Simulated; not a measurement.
# LuScP2 (ordered alloy on rocksalt lattice): testing the settings of Wannier runs, part 2 of 2

Aim: run 2 Wannier inputs for LuScP2 (ordered alloy on rocksalt lattice) as typed, and read from each log whether it ends well.

Plane waves, PAW; the settings change from run to run, as each input shows; no spin-orbit coupling unless a run is so named.

## Step 3: Try 2

The input, input.yaml:

```yaml
crystal:
  lattice:
    - [1.9172658547, 1.1069339572, 6.2510727838]
    - [-1.9172658547, 1.1069339572, 6.2510727838]
    - [0.0, -2.2138679147, 6.2510727838]
  atoms:
    - { symbol: Sc, position: [1.0, 0.0, 0.0] }
    - { symbol: Lu, position: [0.5, 0.5, 0.5] }
    - { symbol: P, position: [0.252794275, 0.252794275, 0.252794275] }
    - { symbol: P, position: [0.747205725, 0.747205725, 0.747205725] }
kpoints:
  mp_grid: { grid: [6, 6, 6] }
  band_path:
    path:
      - [[0.0, 0.0, 0.0], [0.5, 0.5, 0.5], [0.8124286761144, 0.1875713238856, 0.5]]
      - [[0.5, -0.1875713238856, 0.1875713238856], [0.5, 1.127153130063e-16, 3.209374743972e-17], [0.0, 0.0, 0.0], [0.3437856619428, -0.3437856619428, -1.628870537831e-17]]
      - [[0.6562143380572, 2.541130712452e-17, 0.3437856619428], [0.5, 3.087036682374e-17, 0.5], [0.0, 0.0, 0.0]]
    npoints: 10
hamiltonian:
  xc: pbe
scf:
  occupations: { method: fermi_dirac, width: 0.02 }
  n_extra_bands: 16
output:
  forces: false
  stress: false
  eigenvalues: true
  wannier:
    kmesh: [6, 6, 6]
    projections:
      - { species: P, l: s, shell: 3 }
      - { species: P, l: p, shell: 3 }
      - { species: Sc, l: s, shell: 4 }
      - { species: Sc, l: p, shell: 4 }
      - { species: Lu, l: s, shell: 6 }
      - { species: Lu, l: p, shell: 6 }
    minimise: true
    write_hr: true
    conv_tol: 1.0e-08
    max_iter: 1000
    disentanglement: { window: [-13.58, 16.57], frozen_window: [6.69, 14.46] }
  write_density: true
  write_potential: true
  elf: true
  volumetric_format: npy
```

Launch:

```console
$ dft run input.yaml --threads 4 --pin off --max-ram 3686MiB --backend cpu --events-out ev --progress --plain --runs-dir out
```

The log of the run:

```text
Warning: RAYON_NUM_THREADS=4 ignored (pool sized by the plan → 4); use --threads N
basis.fft_grid_basis auto: the FFT boxes are laid along the combinations [[1, -1, 0], [0, 1, 0], [0, -1, 1]] of the cell's own vectors, 3.835, 6.632 and 3.835 Å long. The dense box has 27×45×27 points. Along the cell's own vectors, as sized, it would have 45×45×45, 2.78 times as many. Of the 12 symmetry operations that the crystal satisfies within crystal.symmetry.tolerance (time reversal apart; of a slab, those that keep its plane) the dense box along the cell's own vectors carries 12, and the one as laid loses 8 of those. basis.fft_grid_basis: typed keeps the cell's own vectors: state it where this run's energies or levels are differenced outside the engine with another run's, or held beside a run that keeps those vectors. Those combinations have planes normal to reciprocal vector 3, as the cell's own vectors have. Each planar average written beside output.write_density, output.write_potential has a row for each plane of the box: 27. The volumetric files lie along those combinations, not along the cell's own vectors: a cube or XSF file states them, and fields.json those of NumPy files.
Sc: the file doesn't list 4p, so it is added from the neutral free atom; the dataset's partial waves leave at most 5.5e-4 of an orbital's norm unspanned inside its sphere
Lu: projections on atomic orbitals take those of the free atom [Kr 4d10] 4f14 5s2 5p6 5d1 6s2, of charge +0.00 (hamiltonian.pseudopotentials.projection_atoms); the dataset's partial waves leave at most 5.1e-5 of an orbital's norm unspanned inside its sphere
Lu: the file doesn't list 6p, so it is added from the neutral free atom; the dataset's partial waves leave at most 5.9e-4 of an orbital's norm unspanned inside its sphere
scf.n_extra_bands = 16 over 23 filled bands (N_el = 46.0): the run solves 39 bands
Engine: dft, aarch64-unknown-linux-gnu
Pseudopotentials: kind: paw
Pseudopotential: Sc, paw, valence charge 11, recommended cutoff 420 eV (normal), Sc.paw
Pseudopotential: Lu, paw, valence charge 25, recommended cutoff 420 eV (normal), Lu.paw
Pseudopotential: P, paw, valence charge 5, recommended cutoff 420 eV (normal), P.paw
Functional definition: PBE
  parameter kappa = 0.804
  parameter beta = 0.06672455060314922
  exchange = pbe_x(kappa = kappa, mu = beta*pi^2/3)
  correlation = pbe_c(beta = beta)
Crystal: 4 atoms, lattice volume = 79.599 Å³
Basis set: ecut = 420 eV, 1527 PW (Γ), FFT grids on a1−a2, a2, −a2+a3
Bands: 39, of which v1, the nominal top of the filled ones, is band 23 counted from 1 (22 counted from 0)
Symmetry: 12 space group operations
Space group: R-3m (ITA 166), of the structure as read, at distance tolerance 4.3e-5 Å
k-points: 32 of 216
Non-local potential: Sc, projectors of the file, l = 0: 3, l = 1: 2, l = 2: 3, l = 3: 1
Non-local potential: Lu, projectors of the file, l = 0: 3, l = 1: 2, l = 2: 2, l = 3: 3
Non-local potential: P, projectors of the file, l = 0: 2, l = 1: 2, l = 2: 2
PAW form: soft (Blöchl's): semilocal exchange-correlation on the pseudo side does not see the compensation charge
PAW one-centre angular grid: Sc, 590 points (default); XC on 64 Gauss nodes
PAW one-centre angular grid: Lu, 590 points (default); XC on 64 Gauss nodes
PAW one-centre angular grid: P, 110 points (default); XC on 64 Gauss nodes
Initial density: superposition of atomic densities (neutral atoms: chi_scale 0, normalization atom), corrected by the library's trained network
Initial wavefunctions: pseudopotential atomic-orbital guess
Functional: x = pbe(κ = 0.804, μ = 0.2195149727645171), c = pbe(β = 0.06672455060314922)
SCF iter   1: F=—  HF=-18385.760785 eV  |F-HF|=—  |Δ(HF+E_count)|=         —  Δρ=1.58e-3  dr2=7.44e-3  ethr=1.77e-3  ⟨swp⟩=6.2  Hψ=6762  notcnv=0  defer=23
preconditioner: auto → Resta (q_TF=auto, 2.490 Å⁻¹)  ε∞=6.4  [insulator: Δε(μ)=0.099 eV  Ē_g=9.850 eV  σ=0.020 eV  W_gap=0.82  n_scr=22 (ndim 8)  ℏωp=22.8 eV  f_vac=0.000  D(μ)=0.23/eV (n_scr^D=0)  ε∞_Penn≈6.4]
SCF iter   2: F=—  HF=-18385.758375 eV  |F-HF|=—  |Δ(HF+E_count)|=   2.41e-3  Δρ=8.90e-4  dr2=1.99e-3  ethr=1.62e-5  ⟨swp⟩=2.6  Hψ=2563  notcnv=0  defer=244
SCF iter   3: F=—  HF=-18385.758405 eV  |F-HF|=—  |Δ(HF+E_count)|=   3.01e-5  Δρ=5.86e-4  dr2=2.36e-4  ethr=4.33e-6  ⟨swp⟩=3.2  Hψ=2146  notcnv=0  defer=244
SCF iter   4: F=—  HF=-18385.758101 eV  |F-HF|=—  |Δ(HF+E_count)|=   3.04e-4  Δρ=1.61e-4  dr2=2.21e-5  ethr=5.13e-7  ⟨swp⟩=3.1  Hψ=2204  notcnv=0  defer=244
SCF iter   5: F=—  HF=-18385.758101 eV  |F-HF|=—  |Δ(HF+E_count)|=   2.20e-7  Δρ=5.29e-5  dr2=2.43e-6  ethr=4.80e-8  ⟨swp⟩=2.0  Hψ=1456  notcnv=0  defer=244
SCF iter   6: F=—  HF=-18385.758101 eV  |F-HF|=—  |Δ(HF+E_count)|=   2.81e-7  Δρ=1.31e-5  dr2=1.16e-7  ethr=5.29e-9  ⟨swp⟩=2.1  Hψ=1684  notcnv=0  defer=244
SCF iter   7: F=-18385.758101 eV  HF=-18385.758101 eV  |F-HF|=3.66e-9  |Δ(HF+E_count)|=   4.19e-8  Δρ=3.74e-6  dr2=9.86e-9  ethr=2.17e-10  ⟨swp⟩=10.6  Hψ=6606  notcnv=0
SCF 1 converged in 7 iterations: F = -18385.758101 eV  dr2 = 9.86e-9
NSCF: frozen V_eff on 73 k-points
NSCF: frozen V_eff on 35 k-points
WARN: eigensolver did not converge (k=0): 1 band(s) unlocked after 20 sweeps at ethr=1.30e-12 eV (storage-precision floor; scheduled 1.00e-12 eV) (lowest unlocked band 38, counted from 0; max residual 3.51e-6 eV among the unlocked bands, 3.51e-6 eV over every band; other slots of this pass that fall short are told together in one closing line; warning suppressed until the next SCF loop or pass starts)
WARN: eigensolver did not converge in 2 slots of this pass, the one above among them; of largest residual over every band (k=0): 1 band(s) unlocked (lowest unlocked band 38, counted from 0; max residual 3.51e-6 eV among the unlocked bands, 3.51e-6 eV over every band); of lowest unlocked band (k=0): band 38
the Wannier pass solved 35 of the 216 points of its mesh, and has the states at the others by symmetry: states obtained by the crystal's operations at points that were solved too leave a residual of 3.60e-13 eV (read by the count's bands and the next), within 8.33e-6 eV
SCF converged after 7 iterations
Free energy (F): -18385.758101 eV
Harris-Foulkes:  -18385.758101 eV  (|F-HF|=3.66e-9)
Internal energy: -18385.757701 eV  (E = F + TS)
E sigma→0 (E₀):  -18385.757901 eV
Entropy (-TS):   -0.000400 eV (-0.100 meV/atom)
Fermi energy:    11.072954 eV
--- Per-component energies (eV) ---
  E_band       = -148.189559
  E_kinetic    = 824.253917
  E_local      = -8590.292964  (includes V_loc(G=0)·N_el)
  E_nonlocal   = 723.833300
  E_hartree    = 3592.290583
  E_xc         = -449.411481
  E_vxc        = -514.139065  (∫ρ·V_xc dr)
  E_paw        = -9467.088059  (= ΣΔE_a)
  E_vpaw       = 223.573006  (= ΣTr[D̂ρ^β])
  E_aug_tail   = 0.000053  (compensation charges beyond the density's cutoff)
  E_ewald      = -5019.343050
  E_smearing   = -0.000400  (= −TS)
  E_closure    = 0.000000  (closes the sum)
  Σ components = -18385.758101   (vs F -18385.758101, Δ=0.00e0)
--- Band table (eV; the first three rows and the last of 32) ---
  k-point 0: bands = ["-44.3799", "-38.1545", "-16.7972", "-16.7506", "-16.7506", "-15.1313", "-15.0304", "-15.0304", "0.0991", "2.0763", "6.2765", "6.7866", "6.7866", "6.7906", "6.8188", "6.8356", "6.8356", "6.8602", "9.1458", "9.1458", "11.8898", "11.8898", "11.9169", "12.4765", "12.4765", "12.5078", "13.0744", "13.0744", "15.0864", "15.0864", "15.3168", "15.3929", "16.3165", "18.4702", "18.4702", "18.8976", "18.8976", "20.4685", "23.2616"]
  k-point 1: bands = ["-44.3787", "-38.1532", "-16.7929", "-16.7694", "-16.7549", "-15.1243", "-15.0720", "-15.0399", "0.4340", "2.0315", "6.6603", "6.7805", "6.7939", "6.8005", "6.8206", "6.8339", "6.8462", "6.8828", "8.8636", "9.2479", "9.8832", "10.7793", "10.9101", "12.4219", "13.1559", "13.4168", "13.8079", "14.2948", "14.6185", "15.1061", "15.1587", "16.6720", "17.1408", "17.7606", "17.8215", "19.9141", "20.3198", "21.0763", "21.8039"]
  k-point 2: bands = ["-44.3764", "-38.1506", "-16.8068", "-16.7842", "-16.7635", "-15.1540", "-15.1097", "-15.0588", "1.2160", "1.9999", "6.7664", "6.7906", "6.8038", "6.8238", "6.8239", "6.8288", "6.8352", "7.5498", "8.0241", "8.3116", "9.4288", "9.6313", "10.0938", "12.3954", "13.4130", "13.7840", "14.2319", "14.5787", "14.8510", "15.9826", "16.1263", "16.9874", "16.9923", "18.1896", "19.0023", "19.6306", "20.4891", "21.3147", "21.6118"]
  k-point 31: bands = ["-44.3799", "-38.1545", "-16.7945", "-16.7505", "-16.7505", "-15.1358", "-15.0304", "-15.0304", "0.8426", "0.9535", "6.7101", "6.7797", "6.7797", "6.8109", "6.8345", "6.8345", "6.8602", "8.4739", "8.7632", "9.9544", "9.9544", "10.0309", "10.0309", "13.0137", "13.0137", "13.2605", "13.7393", "14.0733", "14.0733", "15.4004", "15.4004", "16.5322", "16.5322", "17.9802", "18.2470", "20.6990", "20.9758", "20.9758", "21.3088"]
WARN: one of the run's output files is refused, and neither it nor the files that depend on it are written in full: <dir> frozen window holds 17 > num_wann = 16 bands at ik = 0 (ik counts from 0, the k-points of the .win, .mmn and .eig files from 1)
Error: frozen window holds 17 > num_wann = 16 bands at ik = 0 (ik counts from 0, the k-points of the .win, .mmn and .eig files from 1)
```

Run time: 7.2 s. Hardware: 4 threads of Arm Neoverse V2, shared host; peak memory 0.55 GiB.

**Diagnosis.** The run stopped with an error. The frozen window holds more states than there are functions. Cure: project on all shells that make up the frozen bands, or narrow the frozen window.

## Step 4: Summary

This closing draws on all 2 parts.

| try | settings | ended | fault | time |
| --- | --- | --- | --- | --- |
| 1 | r2SCAN, 16 functions, 6×6×6, window 1.83 to 20.83 eV, frozen 5.83 to 12.83 eV | stopped by an error | some combination of the trial orbitals has almost no weight, at one k point, in the states chosen from the window | 21 s |
| 2 | PBE, 16 functions, 6×6×6, window -13.58 to 16.57 eV, frozen 6.69 to 14.46 eV | stopped by an error | the frozen window holds more states than there are functions | 7.2 s |

2 stopped by an error. No run passed without a fault or warning, so no result is quoted.
